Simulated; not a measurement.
# Cs2I: a trial structure relaxed, part 3 of 3

Aim: relax Cs2I from this start, MgGa2 type (P6_3/mmc, No. 194), and see where it ends.

DFT PBE, scalar-relativistic, plane waves, PAW. The steps go on from the part before.

### 4 Changing settings: occupations.method fermi_dirac, mixing.algorithm anderson, mixing.beta 0.05

input.yaml

```yaml
crystal:
  lattice:
    - [7.1017891909, 0.0, 0.0]
    - [-3.5508945955, 6.1503298517, 0.0]
    - [0.0, 0.0, 9.4554699868]
  atoms:
    - { symbol: Cs, position: [0.3333333333, 0.6666666667, 0.5002737807] }
    - { symbol: Cs, position: [0.6666666667, 0.3333333333, 1.0002737807] }
    - { symbol: Cs, position: [0.3333333333, 0.6666666667, -0.0002737807] }
    - { symbol: Cs, position: [0.6666666667, 0.3333333333, 0.4997262193] }
    - { symbol: I, position: [0.0, 0.0, 0.25] }
    - { symbol: I, position: [0.0, 0.0, 0.75] }
basis:
  ecutwfc: 420
kpoints:
  mp_grid: { grid: [6, 6, 4] }
hamiltonian:
  xc: pbe
scf:
  occupations: { method: fermi_dirac, width: 0.1 }
  mixing: { algorithm: anderson, beta: 0.05 }
output:
  forces: true
  eigenvalues: true
  stress: true
```

Run with:

```console
dft run input.yaml --threads 1 --pin off --max-ram 2560MiB --backend cpu --events-out ev --progress --plain --runs-dir out
```

The program printed, cut to the lines that bear on the results:

```text
Warning: RAYON_NUM_THREADS=1 ignored (pool sized by the plan → 1); use --threads N
[...]
Pseudopotentials: kind: paw
Pseudopotential: Cs, paw, valence charge 9, recommended cutoff 420 eV (normal), Cs.paw
Pseudopotential: I, paw, valence charge 17, recommended cutoff 420 eV (normal), I.paw
Functional definition: PBE
[...]
Crystal: 6 atoms, lattice volume = 412.999 Å³
[...]
  atom   3  Cs     0.00000000     0.00000000     0.00077792
  atom   4  Cs    -0.00000000    -0.00000000     0.00077792
  atom   5  I     -0.00000000    -0.00000000     0.00000000
  atom   6  I      0.00000000     0.00000000     0.00000000
[...]
--- Stress (GPa, compression-positive) ---
       -0.040075      -0.000000       0.000000
        0.000000      -0.040075       0.000000
        0.000000       0.000000      -0.013185
  P = ⅓ Tr σ = -0.0311 GPa (-0.311 kbar)
--- Band table (eV; the first three rows and the last of 21) ---
[...]
```

It took 19 s on 1 thread of Intel Xeon 6975P-C (Granite Rapids), shared host; peak memory 0.73 GiB.

```csv
run,ending,energy change,pressure (GPa),gap (eV),force (eV/Å),cycles,time
step 3,converged,0,0.0,0.00,0.00,-,3.8 min
variant,converged,+0.6 meV/atom (σ→0),0.0,0.00,0.00,15,19 s
```

Changing the smearing and mixing moves the energy by +0.6 meV/atom (σ→0 values).

### 5 Relaxation repeated from the new cell (candidate A)

input.yaml

```yaml
crystal:
  lattice:
    - [7.1017891909, 0.0, 0.0]
    - [-3.5508945955, 6.1503298517, 0.0]
    - [0.0, 0.0, 9.4554699868]
  atoms:
    - { symbol: Cs, position: [0.3333333333, 0.6666666667, 0.5002737807] }
    - { symbol: Cs, position: [0.6666666667, 0.3333333333, 1.0002737807] }
    - { symbol: Cs, position: [0.3333333333, 0.6666666667, -0.0002737807] }
    - { symbol: Cs, position: [0.6666666667, 0.3333333333, 0.4997262193] }
    - { symbol: I, position: [0.0, 0.0, 0.25] }
    - { symbol: I, position: [0.0, 0.0, 0.75] }
basis:
  ecutwfc: 420
kpoints:
  mp_grid: { grid: [6, 6, 4] }
hamiltonian:
  xc: pbe
scf:
  occupations: { method: gaussian, width: 0.1 }
output:
  forces: true
  stress: true
  eigenvalues: true
relax:
  adjacent_minimum: "off"
  f_tol: 0.01
  max_steps: 80
  cell: { stress_tol: 0.05 }
```

Run with:

```console
dft run input.yaml --threads 1 --pin off --max-ram 2560MiB --backend cpu --events-out ev --progress --plain --runs-dir out
```

The program printed:

```text
Warning: RAYON_NUM_THREADS=1 ignored (pool sized by the plan → 1); use --threads N
[... 9 set-up lines as earlier in the session ...]
Crystal: 6 atoms, lattice volume = 412.999 Å³
Basis set: ecut = 420 eV, 8053 PW (Γ), exchange–correlation on 96×96×128 points (8 copies of the dense FFT grid, shifted against one another)
Bands: 42, of which v1, the nominal top of the filled ones, is band 35 counted from 1 (34 counted from 0)
[... 1 set-up line as earlier in the session ...]
Space group: P63/mmc (ITA 194), of the structure as read, at distance tolerance 7.4e-5 Å
k-points: 21 of 144
[... 8 set-up lines as earlier in the session ...]
SCF iter   1: F=—  HF=-37712.681428 eV  |F-HF|=—  |Δ(HF+E_count)|=         —  Δρ=1.35e-3  dr2=2.25e-2  ethr=1.77e-3  ⟨swp⟩=13.3  Hψ=4532  notcnv=0
preconditioner: auto → Kerker (q_TF=auto, 2.030 Å⁻¹)  [metal: Δε(μ)=0.085 eV  Ē_g=3.891 eV  σ=0.100 eV  W_gap=0.43  n_scr=54 (ndim 8)  ℏωp=6.8 eV  f_vac=0.000  D(μ)=3.56/eV (n_scr^D=20)]
SCF iter   2: F=—  HF=-37712.681573 eV  |F-HF|=—  |Δ(HF+E_count)|=   1.45e-4  Δρ=9.44e-4  dr2=1.54e-2  ethr=3.22e-5  ⟨swp⟩=2.6  Hψ=1618  notcnv=0  defer=14
SCF iter   3: F=—  HF=-37712.679509 eV  |F-HF|=—  |Δ(HF+E_count)|=   2.06e-3  Δρ=3.81e-4  dr2=3.68e-3  ethr=2.19e-5  ⟨swp⟩=1.8  Hψ=1025  notcnv=0  defer=16
SCF iter   4: F=—  HF=-37712.679304 eV  |F-HF|=—  |Δ(HF+E_count)|=   2.06e-4  Δρ=2.24e-4  dr2=3.75e-4  ethr=5.26e-6  ⟨swp⟩=2.6  Hψ=1524  notcnv=0  defer=17
SCF iter   5: F=—  HF=-37712.679211 eV  |F-HF|=—  |Δ(HF+E_count)|=   9.27e-5  Δρ=9.21e-5  dr2=9.31e-5  ethr=5.35e-7  ⟨swp⟩=2.0  Hψ=1586  notcnv=0  defer=17
SCF iter   6: F=—  HF=-37712.679400 eV  |F-HF|=—  |Δ(HF+E_count)|=   1.89e-4  Δρ=2.98e-5  dr2=9.21e-6  ethr=1.33e-7  ⟨swp⟩=2.1  Hψ=1318  notcnv=0  defer=18
SCF iter   7: F=—  HF=-37712.679407 eV  |F-HF|=—  |Δ(HF+E_count)|=   6.74e-6  Δρ=9.05e-6  dr2=6.88e-7  ethr=1.32e-8  ⟨swp⟩=3.1  Hψ=1655  notcnv=0  defer=18
SCF iter   8: F=-37712.679408 eV  HF=-37712.679408 eV  |F-HF|=1.86e-8  |Δ(HF+E_count)|=   5.83e-7  Δρ=3.59e-6  dr2=8.16e-8  ethr=1.43e-10  ⟨swp⟩=13.0  Hψ=5097  notcnv=0
SCF 1 converged in 8 iterations: F = -37712.679408 eV  dr2 = 8.16e-8
relax step   1: F+E_penalty+E_count = -37712.67940770 eV  Δ(F+E_penalty+E_count) = +0.000e0 eV  max|allowed force component| = 8.185e-4 eV/Å  Δτ_max = 0.0000 Å  P = -0.005 GPa  Ω = 412.999 Å³  (8 SCF iters, dr2 threshold 1.00e-7 eV, accepted)
[... 1 set-up line as earlier in the session ...]
Initial wavefunctions: pseudopotential atomic-orbital guess (no wavefunctions were taken with the density)
iter 1 solved again at ethr=4.72e-7 eV; its pass at ethr=3.10e-3 eV (dr2=3.30e-4 eV) is discarded
SCF iter   1: F=—  HF=-37712.679267 eV  |F-HF|=—  |Δ(HF+E_count)|=         —  Δρ=3.13e-6  dr2=6.71e-8  ethr=4.72e-7  ⟨swp⟩=5.7  Hψ=7208  notcnv=0
eigensolver tolerance schedule: the retry pair's looser diagonalisation over-reported the residual by 4924.94 of it (diagonalisation noise at 3.00 of the residual, at the tolerance the schedule requests for it); recorded, not acted on — ethr = c·dr2/N_el stays at c = 1.0e-1
preconditioner: auto → Kerker (q_TF=auto, 2.030 Å⁻¹)  [metal: Δε(μ)=0.084 eV  Ē_g=3.927 eV  σ=0.100 eV  W_gap=0.44  n_scr=54 (ndim 8)  ℏωp=6.8 eV  f_vac=0.000  D(μ)=3.57/eV (n_scr^D=20)]
SCF iter   2: F=—  HF=-37712.679408 eV  |F-HF|=—  |Δ(HF+E_count)|=   1.40e-4  Δρ=2.37e-6  dr2=4.91e-8  ethr=9.58e-11  ⟨swp⟩=4.4  Hψ=2191  notcnv=0
SCF iter   3: F=—  HF=-37712.679408 eV  |F-HF|=—  |Δ(HF+E_count)|=   2.84e-8  Δρ=1.48e-6  dr2=1.01e-8  ethr=7.02e-11  ⟨swp⟩=2.0  Hψ=1632  notcnv=0
SCF iter   4: F=—  HF=-37712.679408 eV  |F-HF|=—  |Δ(HF+E_count)|=   2.53e-9  Δρ=5.06e-7  dr2=3.79e-9  ethr=1.45e-11  ⟨swp⟩=2.0  Hψ=1596  notcnv=0
SCF iter   5: F=—  HF=-37712.679408 eV  |F-HF|=—  |Δ(HF+E_count)|=  2.98e-10  Δρ=2.67e-7  dr2=8.04e-10  ethr=5.42e-12  ⟨swp⟩=3.0  Hψ=1670  notcnv=0
SCF iter   6: F=—  HF=-37712.679408 eV  |F-HF|=—  |Δ(HF+E_count)|=  7.28e-11  Δρ=8.33e-8  dr2=7.30e-11  ethr=1.15e-12  ⟨swp⟩=2.4  Hψ=1311  notcnv=0
SCF iter   7: F=-37712.679408 eV  HF=-37712.679408 eV  |F-HF|=7.28e-12  |Δ(HF+E_count)|=  7.28e-12  Δρ=5.36e-8  dr2=1.03e-11  ethr=1.00e-12  ⟨swp⟩=7.3  Hψ=3435  notcnv=0
SCF 2 converged in 7 iterations: F = -37712.679408 eV  dr2 = 1.03e-11
relax step   2: F+E_penalty+E_count = -37712.67940773 eV  Δ(F+E_penalty+E_count) = -2.629e-8 eV  max|allowed force component| = 8.185e-4 eV/Å  Δτ_max = 0.0000 Å  P = -0.005 GPa  Ω = 412.999 Å³  stress off target by 9.11e-3 GPa  SCF on the basis re-selected at this cell (its energy is not comparable with the rows above)  (7 SCF iters)
basis re-selected at this cell: Δ(F+E_penalty+E_count) = -2.629e-8 eV, ΔP = +0.000 GPa vs the last step (what re-selecting the basis moved, of the pressure what is left beyond the Pulay correction that the steps carried, after the strain that the cell walked since its last selection, with what the two solves' SCF thresholds leave and, on support functions, any second-order correction that the steps lacked; it is no measure of the basis error at this ecutwfc). This SCF's stress stands 9.11e-3 GPa from its target on what of the cell is left free (relax.cell.stress_tol is 5.00e-2 GPa) and its largest allowed force component is 8.18e-4 eV/Å (relax.f_tol is 1.00e-2 eV/Å): within both
SCF converged after 7 iterations
Free energy (F): -37712.679408 eV
Harris-Foulkes:  -37712.679408 eV  (|F-HF|=7.28e-12)
Internal energy: -37712.661549 eV  (E = F + TS)
E sigma→0 (E₀):  -37712.670478 eV
Entropy (-TS):   -0.017859 eV (-2.976 meV/atom)
Fermi energy:    4.965971 eV
--- Per-component energies (eV) ---
  E_band       = -1138.130890
  E_kinetic    = 941.464507
  E_local      = -6426.292899  (includes V_loc(G=0)·N_el)
  E_nonlocal   = -60.546685
  E_hartree    = 3041.124529
  E_xc         = -950.164116
  E_vxc        = -758.566291  (∫ρ·V_xc dr)
  E_paw        = -29899.546798  (= ΣΔE_a)
  E_vpaw       = -916.438300  (= ΣTr[D̂ρ^β])
  E_aug_tail   = -0.000029  (compensation charges beyond the density's cutoff)
  E_ewald      = -4358.700058
  E_smearing   = -0.017859  (= −TS)
  E_closure    = -0.000000  (closes the sum)
  Σ components = -37712.679408   (vs F -37712.679408, Δ=0.00e0)
--- Forces (eV/Å), atoms counted from 1 ---
  atom   1  Cs     0.00000000     0.00000000    -0.00081850
  atom   2  Cs    -0.00000000    -0.00000000    -0.00081850
  atom   3  Cs     0.00000000     0.00000000     0.00081850
  atom   4  Cs    -0.00000000    -0.00000000     0.00081850
  atom   5  I     -0.00000000    -0.00000000     0.00000000
  atom   6  I      0.00000000     0.00000000     0.00000000
  max |Σ_I F_I| component: 1.10e-17 eV/Å
--- Stress (GPa, compression-positive) ---
       -0.002277      -0.000000       0.000000
        0.000000      -0.002277       0.000000
        0.000000       0.000000      -0.009107
  P = ⅓ Tr σ = -0.0046 GPa (-0.046 kbar)
--- Band table (eV; the first three rows and the last of 21) ---
  k-point 0: bands = ["-40.9272", "-40.9272", "-40.9272", "-40.9272", "-40.9015", "-40.9015", "-40.9015", "-40.9015", "-40.8923", "-40.8923", "-19.7050", "-19.6910", "-19.5977", "-19.5849", "-8.4219", "-8.3627", "-6.7764", "-6.7764", "-6.7414", "-6.7414", "-6.6049", "-6.4354", "-6.3400", "-6.2367", "-6.2367", "-6.2105", "-6.2105", "-6.1978", "0.9940", "1.3074", "1.3074", "1.4537", "1.4537", "2.0595", "3.5228", "5.3170", "5.3170", "5.6865", "5.7366", "5.9190", "6.1106", "6.5477"]
  k-point 1: bands = ["-40.9272", "-40.9272", "-40.9272", "-40.9272", "-40.9015", "-40.9015", "-40.9015", "-40.9015", "-40.8923", "-40.8923", "-19.7029", "-19.6930", "-19.5958", "-19.5868", "-8.4132", "-8.3713", "-6.7714", "-6.7714", "-6.7466", "-6.7466", "-6.5682", "-6.4019", "-6.3809", "-6.2339", "-6.2329", "-6.2329", "-6.2144", "-6.2144", "1.1159", "1.3277", "1.3277", "1.4311", "1.4311", "1.8491", "3.7625", "5.0976", "5.4521", "5.4521", "5.8638", "6.2715", "6.3428", "6.3428"]
  k-point 2: bands = ["-40.9272", "-40.9272", "-40.9272", "-40.9272", "-40.9015", "-40.9015", "-40.9015", "-40.9015", "-40.8923", "-40.8923", "-19.6980", "-19.6980", "-19.5913", "-19.5913", "-8.3923", "-8.3923", "-6.7590", "-6.7590", "-6.7590", "-6.7590", "-6.4766", "-6.4766", "-6.3192", "-6.3192", "-6.2237", "-6.2237", "-6.2237", "-6.2237", "1.3783", "1.3783", "1.3783", "1.3783", "1.4442", "1.4442", "4.3493", "4.3493", "5.8319", "5.8319", "5.8319", "5.8319", "6.1988", "6.1988"]
  k-point 20: bands = ["-40.9272", "-40.9272", "-40.9272", "-40.9272", "-40.9015", "-40.9015", "-40.9015", "-40.9015", "-40.8923", "-40.8923", "-19.6452", "-19.6452", "-19.6450", "-19.6450", "-8.3940", "-8.3940", "-6.8196", "-6.8196", "-6.4995", "-6.4995", "-6.4990", "-6.4990", "-6.4038", "-6.4038", "-6.4011", "-6.4011", "-6.1389", "-6.1389", "1.3094", "1.3094", "1.3094", "1.3094", "1.5068", "1.5068", "5.5160", "5.5160", "5.5177", "5.5177", "5.6469", "5.6469", "6.0615", "6.0615"]
--- Relaxed structure (1 steps of the walk, 1 accepted, 1 SCFs on fresh bases) ---
  F+E_penalty+E_count = -37712.67940773 eV   max|allowed force component| = 8.185e-4 eV/Å   (the final SCF, on the basis selected at the relaxed cell)
  cell:  # Å, volume = 412.9993 Å³
    - [7.101789190933986, 2.8867283164821e-11, 0.0]
    - [-3.550894595491993, 6.150329851656133, 0.0]
    - [0.0, 0.0, 9.4554699868]
  atoms:
    - { symbol: Cs, position: [0.33333333333333326, 0.6666666666666666, 0.5002737807] }
    - { symbol: Cs, position: [0.6666666666666667, 0.33333333333333337, 1.0002737807] }
    - { symbol: Cs, position: [0.33333333333333326, 0.6666666666666666, -0.0002737807] }
    - { symbol: Cs, position: [0.6666666666666667, 0.33333333333333337, 0.49972621929999994] }
    - { symbol: I, position: [0.0, 0.0, 0.25] }
    - { symbol: I, position: [0.0, 0.0, 0.75] }
```

Wall time 31 s (1 thread of Intel Xeon 6975P-C (Granite Rapids), shared host); peak memory 0.76 GiB.

The steps of the relaxation:

```
step  E - E(step 1) (eV/cell)  largest force component (eV/Å)  pressure (GPa)  volume (Å³)
   1                   0.0000                          0.0008            0.00       413.00
   2                   0.0000                          0.0008            0.00       413.00
```

Step 1 is the start. Step 2 repeats the geometry before it on a plane-wave basis chosen anew for that cell, so its energy need not be comparable with the rows above.

|  | before | after | change |
| --- | --- | --- | --- |
| a (Å) | 7.102 | 7.102 | 0.0 % |
| b (Å) | 7.102 | 7.102 | 0.0 % |
| c (Å) | 9.455 | 9.455 | 0.0 % |
| volume (Å³/atom) | 68.83 | 68.83 | 0.0 % |
| shortest distance (Å) | 4.100 | 4.100 | 0.0 % |
| space group (0.01 Å) | P6/mmm | P6/mmm | same |

Forces and stress were held to the start's 24 operations: a distortion of lower symmetry was not tested.

### 6 What came out

The summary covers parts 1 to 3. Changes of volume or cell count from the first structure of part 1.

Formation energies count from the elements, computed with the same settings in runs not shown here.

Rows marked E are candidates relaxed earlier by the same steps.

```
candidate                                    start  space group at the end  atoms  volume (Å³/atom)  energy above the lowest (meV/atom)  gap on the mesh (eV)  formation energy (eV/atom)
       E2  2H molybdenite type (P6_3/mmc, No. 194)                P6_3/mmc      6             80.74                                 0.0                  0.00                      -0.990
       E1      anti-fluorite type (Fm-3m, No. 225)                   Fm-3m      3             72.18                               101.3                  0.00                      -0.889
        A           MgGa2 type (P6_3/mmc, No. 194)                  P6/mmm      6             68.83                               357.3                  0.00                      -0.633
```

The lowest is E2, in P6_3/mmc; E1 follows 101 meV/atom higher. Other structures, not tried here, may lie lower. Candidate A ended in another space group than at the start: P6_3/mmc to P6/mmm. With -0.99 eV/atom the lowest lies under the elements, which doesn't yet make it stable against other compounds of them. Spin-orbit coupling is left out for I. Spin polarisation is off in the runs that give these values; a magnetic solution could lie lower.
